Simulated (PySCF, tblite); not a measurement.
# C5H16AsNSi: geometry, infrared bands and NMR shifts

Aim: predict the infrared bands and NMR shifts of C5H16AsNSi (`CN(C)[Si@@H](C)[As](C)C`).

The runs use tblite 0.8.0 and PySCF 2.14.0, with density-fitted response routines of our own; the level of theory stands in each step. All values are computed, except where a source is named. Atoms count from 0, in the outputs and in this text.

**1. The molecule as given**

24 atoms, charge 0, multiplicity 1; geometry from: force field or distance geometry start.

Bonds of the start (Å): C0–N1 1.47, N1–C2 1.49, N1–Si3 1.81, Si3–C4 1.88, Si3–As5 2.33, As5–C6 1.97, As5–C7 1.98, C0–H8 1.11, C0–H9 1.11, C0–H10 1.10, C2–H11 1.10, C2–H12 1.12, C2–H13 1.11, Si3–H14 1.46, C4–H15 1.11, C4–H16 1.10, C4–H17 1.11, C6–H18 1.11, C6–H19 1.10, C6–H20 1.12, C7–H21 1.10, C7–H22 1.10, C7–H23 1.12.

**2. Geometry optimisation with GFN2-xTB**

Job settings and geometry (Å):

```
{"job": {"kind": "relax", "xc": "GFN2-xTB", "basis": "xTB"}, "charge": 0, "multiplicity": 1}
C      2.435400     1.089200    -0.770200
N      1.411400     0.808200     0.245600
C      2.037200     0.100200     1.395100
Si     0.079200    -0.181300    -0.464900
C      0.653300    -1.914300    -0.893900
As    -1.681200    -0.337100     1.059500
C     -2.974700    -0.910000    -0.311100
C     -2.134900     1.578300     0.891400
H      2.906200     0.157100    -1.148800
H      1.962400     1.640800    -1.614100
H      3.215100     1.746200    -0.348500
H      2.787800     0.751900     1.870200
H      1.257400    -0.118600     2.175400
H      2.521700    -0.844200     1.071600
H     -0.410800     0.480100    -1.674700
H     -0.181300    -2.458400    -1.375900
H      0.959300    -2.452100     0.020000
H      1.510700    -1.859800    -1.601700
H     -2.771000    -1.964100    -0.579700
H     -2.899400    -0.274800    -1.207100
H     -4.004400    -0.833700     0.113100
H     -1.375000     2.188000     1.406400
H     -2.180300     1.881200    -0.167600
H     -3.135600     1.746900     1.357300
```

Run with:

```console
> OMP_NUM_THREADS=1 python probes_run.py task.json out
```

This one command runs all jobs of the session in turn.

Output:

```text
step      E/eV     max force
  0    -704.16194    1.474
  1    -704.29619    0.836
  2    -704.36330    0.498
  3    -704.38011    0.312
  4    -704.39921    0.261
  5    -704.41044    0.359
  6    -704.42711    0.469
  7    -704.43897    0.354
  8    -704.44955    0.228
  9    -704.45815    0.226
 10    -704.46548    0.166
 11    -704.47073    0.170
 12    -704.47496    0.142
 13    -704.47873    0.129
 14    -704.48224    0.124
 15    -704.48559    0.151
 16    -704.48889    0.176
 17    -704.49202    0.146
 18    -704.49474    0.125
 19    -704.49708    0.120
 20    -704.49956    0.133
 21    -704.50275    0.164
 22    -704.50663    0.224
 23    -704.51020    0.217
 24    -704.51284    0.145
 25    -704.51497    0.102
 26    -704.51709    0.110
 27    -704.51961    0.160
 28    -704.52223    0.154
 29    -704.52443    0.097
 30    -704.52621    0.089
 31    -704.52790    0.095
 32    -704.52994    0.152
 33    -704.53216    0.154
 34    -704.53415    0.104
 35    -704.53602    0.115
 36    -704.53833    0.120
 37    -704.54134    0.129
 38    -704.54421    0.116
 39    -704.54586    0.071
 40    -704.54662    0.071
 41    -704.54722    0.071
 42    -704.54806    0.071
 43    -704.54904    0.067
 44    -704.54991    0.104
 45    -704.55087    0.060
 46    -704.55209    0.063
 47    -704.55333    0.065
 48    -704.55427    0.066
 49    -704.55499    0.051
 50    -704.55541    0.050
 51    -704.55587    0.052
 52    -704.55637    0.047
 53    -704.55686    0.053
 54    -704.55726    0.058
 55    -704.55763    0.051
 56    -704.55804    0.061
 57    -704.55852    0.073
 58    -704.55903    0.071
 59    -704.55957    0.062
 60    -704.56018    0.073
 61    -704.56088    0.061
 62    -704.56158    0.069
 63    -704.56213    0.059
 64    -704.56256    0.050
 65    -704.56295    0.052
 66    -704.56336    0.069
 67    -704.56383    0.076
 68    -704.56442    0.053
 69    -704.56484    0.045
 70    -704.56523    0.036
 71    -704.56566    0.053
 72    -704.56614    0.057
 73    -704.56666    0.044
 74    -704.56715    0.038
 75    -704.56757    0.043
 76    -704.56796    0.054
 77    -704.56839    0.057
 78    -704.56882    0.049
 79    -704.56914    0.036
 80    -704.56937    0.031
 81    -704.56958    0.034
 82    -704.56983    0.040
 83    -704.57013    0.041
 84    -704.57043    0.045
 85    -704.57074    0.040
 86    -704.57114    0.053
 87    -704.57165    0.072
 88    -704.57219    0.068
 89    -704.57254    0.036
 90    -704.57274    0.034
 91    -704.57291    0.033
 92    -704.57315    0.050
 93    -704.57348    0.054
 94    -704.57381    0.036
 95    -704.57404    0.032
 96    -704.57420    0.031
 97    -704.57435    0.040
 98    -704.57454    0.038
 99    -704.57477    0.035
100    -704.57506    0.038
101    -704.57543    0.045
102    -704.57597    0.057
103    -704.57672    0.069
104    -704.57752    0.069
105    -704.57813    0.073
106    -704.57850    0.048
107    -704.57872    0.034
108    -704.57885    0.020
109    -704.57896    0.022
110    -704.57908    0.026
111    -704.57919    0.028
112    -704.57931    0.025
113    -704.57942    0.021
114    -704.57953    0.025
115    -704.57963    0.021
116    -704.57969    0.018
117    -704.57975    0.016
118    -704.57982    0.025
119    -704.57991    0.036
120    -704.58004    0.037
121    -704.58017    0.029
122    -704.58028    0.024
123    -704.58037    0.026
124    -704.58048    0.022
125    -704.58060    0.023
126    -704.58073    0.022
127    -704.58085    0.021
128    -704.58094    0.020
129    -704.58102    0.017
130    -704.58108    0.018
131    -704.58114    0.018
132    -704.58121    0.017
133    -704.58128    0.022
134    -704.58136    0.023
135    -704.58144    0.022
136    -704.58152    0.021
137    -704.58159    0.023
138    -704.58166    0.018
139    -704.58171    0.020
140    -704.58176    0.021
141    -704.58183    0.022
142    -704.58191    0.027
143    -704.58199    0.022
144    -704.58205    0.013
145    -704.58208    0.013
146    -704.58211    0.017
147    -704.58215    0.018
148    -704.58219    0.015
149    -704.58222    0.013
150    -704.58226    0.013
151    -704.58230    0.018
152    -704.58237    0.019
153    -704.58244    0.019
154    -704.58248    0.014
155    -704.58251    0.009
```

Step by step: (not every step is listed)

```
step  energy from step 0 (eV)  largest force (eV/Å)
   0                   0.0000                1.4740
   1                  -0.1343                0.8356
   2                  -0.2014                0.4983
   3                  -0.2182                0.3125
   4                  -0.2373                0.2610
   5                  -0.2485                0.3589
   6                  -0.2652                0.4689
   7                  -0.2770                0.3541
   8                  -0.2876                0.2283
  22                  -0.3447                0.2241
  36                  -0.3764                0.1200
  50                  -0.3935                0.0497
  64                  -0.4006                0.0500
  78                  -0.4069                0.0490
  92                  -0.4112                0.0500
 106                  -0.4166                0.0482
 120                  -0.4181                0.0373
 134                  -0.4194                0.0226
 148                  -0.4203                0.0153
 150                  -0.4203                0.0127
 151                  -0.4204                0.0181
 152                  -0.4204                0.0191
 153                  -0.4205                0.0192
 154                  -0.4205                0.0140
 155                  -0.4206                0.0091
```

Distances of close pairs at the start and the end, largest changes first:

```csv
bond,before (Å),after (Å),change (Å)
N1–Si3,1.805,1.729,-0.077
N1–C2,1.488,1.438,-0.050
Si3–C4,1.875,1.916,+0.041
C2–H12,1.125,1.092,-0.033
C0–N1,1.469,1.439,-0.031
C0–H9,1.114,1.086,-0.028
C4–H17,1.113,1.086,-0.027
C6–H20,1.116,1.091,-0.026
```

The end geometry stands in the next job.

**3. Vibrational analysis with GFN2-xTB**

Job settings and geometry (Å):

```
{"job": {"kind": "ir", "xc": "GFN2-xTB", "basis": "xTB"}, "charge": 0, "multiplicity": 1}
C      2.644703     0.804298    -0.744340
N      1.487104     0.576221     0.079071
C      1.811433     0.545671     1.480138
Si     0.112019    -0.231651    -0.587707
C      0.501454    -1.970384    -1.293448
As    -1.544480    -0.421742     1.039570
C     -2.961945    -0.973649    -0.216710
C     -2.025787     1.491495     1.098173
H      3.370680    -0.013952    -0.661376
H      2.339377     0.891858    -1.782753
H      3.140801     1.731501    -0.443760
H      2.229492     1.509703     1.788048
H      0.910792     0.352549     2.066209
H      2.550021    -0.232589     1.712994
H     -0.231499     0.620352    -1.755945
H     -0.335992    -2.357553    -1.867085
H      0.707244    -2.679534    -0.493793
H      1.366447    -1.950720    -1.949651
H     -2.798125    -1.998160    -0.547723
H     -2.988907    -0.324817    -1.091180
H     -3.935897    -0.933142     0.272445
H     -1.217180     2.072598     1.538504
H     -2.224968     1.875137     0.098875
H     -2.918522     1.636272     1.708929
```

Output:

```text
mode    cm-1     km/mol
  1      32.6      0.25
  2      53.2      1.22
  3      83.3      0.31
  4      95.5      0.49
  5     109.1      1.95
  6     121.8      0.90
  7     144.3      0.18
  8     154.7      4.27
  9     166.1      1.66
 10     180.2      0.20
 11     194.3      0.07
 12     211.1      1.69
 13     230.8      0.30
 14     260.1      2.52
 15     275.9     14.37
 16     383.1      2.46
 17     411.5      1.45
 18     571.3     23.84
 19     573.1     46.58
 20     612.0    162.32
 21     658.9     55.33
 22     679.7     68.18
 23     734.7    119.45
 24     763.1      4.16
 25     804.1    164.93
 26     812.6     25.50
 27     813.8    141.73
 28     826.3     21.90
 29     853.3     67.75
 30    1029.6    116.44
 31    1055.6      3.17
 32    1088.4      0.98
 33    1125.1      3.45
 34    1209.1     56.00
 35    1297.7     70.76
 36    1310.5      2.67
 37    1320.8      2.55
 38    1361.7     13.15
 39    1413.2      1.16
 40    1424.4      0.17
 41    1460.1      0.08
 42    1466.5      4.90
 43    1468.5      0.62
 44    1470.5      0.62
 45    1475.4      2.21
 46    1484.9      0.54
 47    1490.2      1.91
 48    1491.2      2.44
 49    1501.2      6.20
 50    1509.9      1.35
 51    2045.6    365.72
 52    2877.3     59.75
 53    2886.4     72.22
 54    2932.4     49.88
 55    2946.4     82.77
 56    2964.0     54.14
 57    2967.7     15.02
 58    2972.9     78.80
 59    2978.5     13.15
 60    2984.6     35.76
 61    2993.9     46.43
 62    2998.0     22.23
 63    3008.3     28.57
 64    3031.7     34.59
 65    3036.6     24.62
 66    3042.8     34.41
```

Which atoms move in the most intense modes:

```
cm⁻¹  km/mol                                  atoms
 612   162.3                               H14 80 %
 735   119.5                      Si3 38 %, C4 28 %
 804   164.9  H15 26 %, H17 20 %, C4 12 %, Si3 11 %
 814   141.7  H16 36 %, H17 18 %, C4 16 %, H14 11 %
1030   116.4    H12 23 %, N1 17 %, C0 17 %, C2 16 %
2046   365.7                               H14 97 %
2946    82.8                               H10 84 %
2973    78.8                     H20 69 %, H19 16 %
```

**4. Shielding tensors: PBE0/pcSseg-1**

Settings changed since step 3:

```diff
@@ -1,2 +1,2 @@
-{"job": {"kind": "ir", "xc": "GFN2-xTB", "basis": "xTB"}, "charge": 0, "multiplicity": 1}
+{"job": {"kind": "nmr", "xc": "PBE0", "basis": "pcSseg-1"}, "charge": 0, "multiplicity": 1}
 C      2.644703     0.804298    -0.744340
```

Level: GIAO PBE0/pcSseg-1 NMR shielding, non-relativistic, gas phase.

Output:

```text
coarse grid: 84320 points
cycle   1  E = -2779.2432185523  dE = -3.558e-01  |g| = 8.511e-01  |ddm| = 4.342e+00
cycle   2  E = -2779.2142399954  dE =  2.898e-02  |g| = 8.025e-01  |ddm| = 1.113e+00
cycle   3  E = -2779.3235856378  dE = -1.093e-01  |g| = 1.494e-01  |ddm| = 7.608e-01
cycle   4  E = -2779.3282538217  dE = -4.668e-03  |g| = 4.803e-02  |ddm| = 1.876e-01
cycle   5  E = -2779.3287183626  dE = -4.645e-04  |g| = 1.090e-02  |ddm| = 4.962e-02
cycle   6  E = -2779.3287472404  dE = -2.888e-05  |g| = 2.175e-03  |ddm| = 1.363e-02
cycle   7  E = -2779.3287485234  dE = -1.283e-06  |g| = 9.028e-04  |ddm| = 3.860e-03
final grid: 177984 points
cycle   8  E = -2779.3287348038  dE = -1.427e-08  |g| = 1.143e-03  |ddm| = 3.064e-03
cycle   9  E = -2779.3287345305  dE =  2.733e-07  |g| = 1.548e-03  |ddm| = 2.553e-03
cycle  10  E = -2779.3287351188  dE = -5.883e-07  |g| = 1.300e-04  |ddm| = 1.488e-03
cycle  11  E = -2779.3287351225  dE = -3.605e-09  |g| = 1.331e-05  |ddm| = 1.184e-04
cycle  12  E = -2779.3287351225  dE = -3.456e-11  |g| = 6.178e-06  |ddm| = 1.711e-05
converged SCF energy = -2779.3287351225

GIAO shielding tensors (ppm)
atom      isotropic    diamagn.    paramagn.     s11        s22        s33       span
  0 C      145.568     244.305     -98.737    121.996    129.329    185.379     63.383
  1 N      249.805     330.319     -80.514    220.078    257.157    272.180     52.102
  2 C      144.794     246.951    -102.157    125.317    127.071    181.994     56.677
  3 Si     334.426     883.846    -549.420    281.328    314.087    407.862    126.534
  4 C      188.808     257.397     -68.589    183.301    188.267    194.856     11.555
  5 As    1672.772    2881.246   -1208.473   1513.479   1700.744   1804.095    290.616
  6 C      180.720     249.511     -68.791    164.123    185.787    192.250     28.127
  7 C      178.029     249.957     -71.928    165.400    177.284    191.402     26.002
  8 H       29.233      29.273      -0.040     24.154     27.329     36.217     12.062
  9 H       28.929      30.516      -1.587     24.378     27.151     35.257     10.879
 10 H       29.197      28.934       0.263     24.410     26.417     36.764     12.354
 11 H       29.236      30.396      -1.160     25.291     26.068     36.349     11.058
 12 H       28.655      32.652      -3.997     21.792     32.016     32.156     10.364
 13 H       29.296      30.587      -1.291     25.047     26.610     36.229     11.182
 14 H       26.653      33.164      -6.511     23.993     25.448     30.518      6.524
 15 H       31.931      32.611      -0.680     26.598     30.852     38.343     11.745
 16 H       31.762      33.229      -1.467     27.684     29.906     37.696     10.011
 17 H       31.274      32.047      -0.774     25.997     29.514     38.310     12.313
 18 H       31.062      31.036       0.026     24.940     28.526     39.720     14.780
 19 H       30.674      31.584      -0.910     25.102     28.738     38.181     13.079
 20 H       30.636      29.274       1.362     24.964     27.276     39.669     14.704
 21 H       30.628      31.964      -1.336     24.326     28.918     38.641     14.314
 22 H       30.704      32.043      -1.339     25.515     28.399     38.197     12.682
 23 H       30.575      29.782       0.792     24.882     27.152     39.690     14.808
```

Run time: 2 min. Hardware: 1 thread of Arm Neoverse N1, shared host; peak memory 1.2 GiB.

Shifts follow as δ = σ(reference) − σ, with reference shieldings (ppm) from runs at the same level and on the same kind of geometry: ¹H TMS 31.72, ¹³C TMS 186.9, ²⁹Si TMS 349.2, ¹⁵N NH3 267.7, ⁷⁵As AsH3 1989. The references are single molecules in the gas phase, so shifts against H2O, NH3, PH3, H3PO4 or CFCl3 are not on the usual liquid scales and can be off by tens of ppm. Shifts against hydride references such as AlH4− lie on their own scale. Atoms listed in one row are averaged.

```
                       atoms                               environment  σ (ppm)  δ (ppm)
                      C0, C2                 methyl carbon bonded to N    145.2     41.7
                      C6, C7                methyl carbon bonded to As    179.4      7.6
                          C4                methyl carbon bonded to Si    188.8     -1.9
                         H14  hydrogen on a silicon bonded to C, As, N    26.65     5.06
  H8, H9, H10, H11, H12, H13   hydrogen on a methyl carbon bonded to N    29.09     2.63
H18, H19, H20, H21, H22, H23  hydrogen on a methyl carbon bonded to As    30.71     1.00
               H15, H16, H17  hydrogen on a methyl carbon bonded to Si    31.66     0.06
                          N1                nitrogen bonded to 2 C, Si    249.8     17.9
                         Si3             silicon bonded to C, As, N, H    334.4     14.7
                         As5                 arsenic bonded to 2 C, Si     1673      316
```

Charges from the same density, by scheme (e):

```
 atoms  Mulliken    IAO  Hirshfeld  ESP fit
C0, C2     -0.08  -0.29      -0.07    -0.31
    N1     -0.80  -0.50      -0.18    -0.29
   Si3      0.88   0.81       0.32     0.79
    C4     -0.63  -0.73      -0.23    -0.53
   As5     -0.29   0.23       0.12    -0.29
C6, C7     -0.41  -0.60      -0.17    -0.15
```

Mayer bond orders: C0–N1 0.97, N1–C2 0.97, N1–Si3 0.95, Si3–C4 0.91, Si3–As5 0.88, As5–C6 1.02, As5–C7 1.01.

**5. What came out**

```
                                                               quantity                       value
                              strongest single infrared mode (GFN2-xTB)       2046 cm⁻¹, 366 km/mol
                                           zero-point energy (GFN2-xTB)              124.3 kcal/mol
¹³C shifts against TMS (PBE0/pcSseg-1, means over atoms taken as alike)         41.7, 7.6, -1.9 ppm
 ¹H shifts against TMS (PBE0/pcSseg-1, means over atoms taken as alike)  5.06, 2.63, 1.00, 0.06 ppm
                                 ¹⁵N shifts against NH3 (PBE0/pcSseg-1)                    17.9 ppm
                                ²⁹Si shifts against TMS (PBE0/pcSseg-1)                    14.7 ppm
                               ⁷⁵As shifts against AsH3 (PBE0/pcSseg-1)                     316 ppm
```

What this shows: Over 155 steps the energy fell by 0.421 eV; of the close pairs, N1–Si3 changed most, 1.805 to 1.729 Å. No mode is imaginary among the 66: a minimum at this level. The strongest single mode, at 2046 cm⁻¹, moves mainly H14. GFN2-xTB is a fitted tight-binding method: band positions and strengths are rough. Its intensities can rank the bands wrongly. C0, C2 (mean) (methyl carbon bonded to N) lies farthest downfield among carbon, at 41.7 ppm; pulled downfield by the heteroatom. At PBE0/pcSseg-1: The widest tensor belongs to As5: span 291 ppm, with a paramagnetic part of -1208 ppm. Spin-orbit coupling is left out, which matters for shieldings and couplings at and beside the heavy atoms.
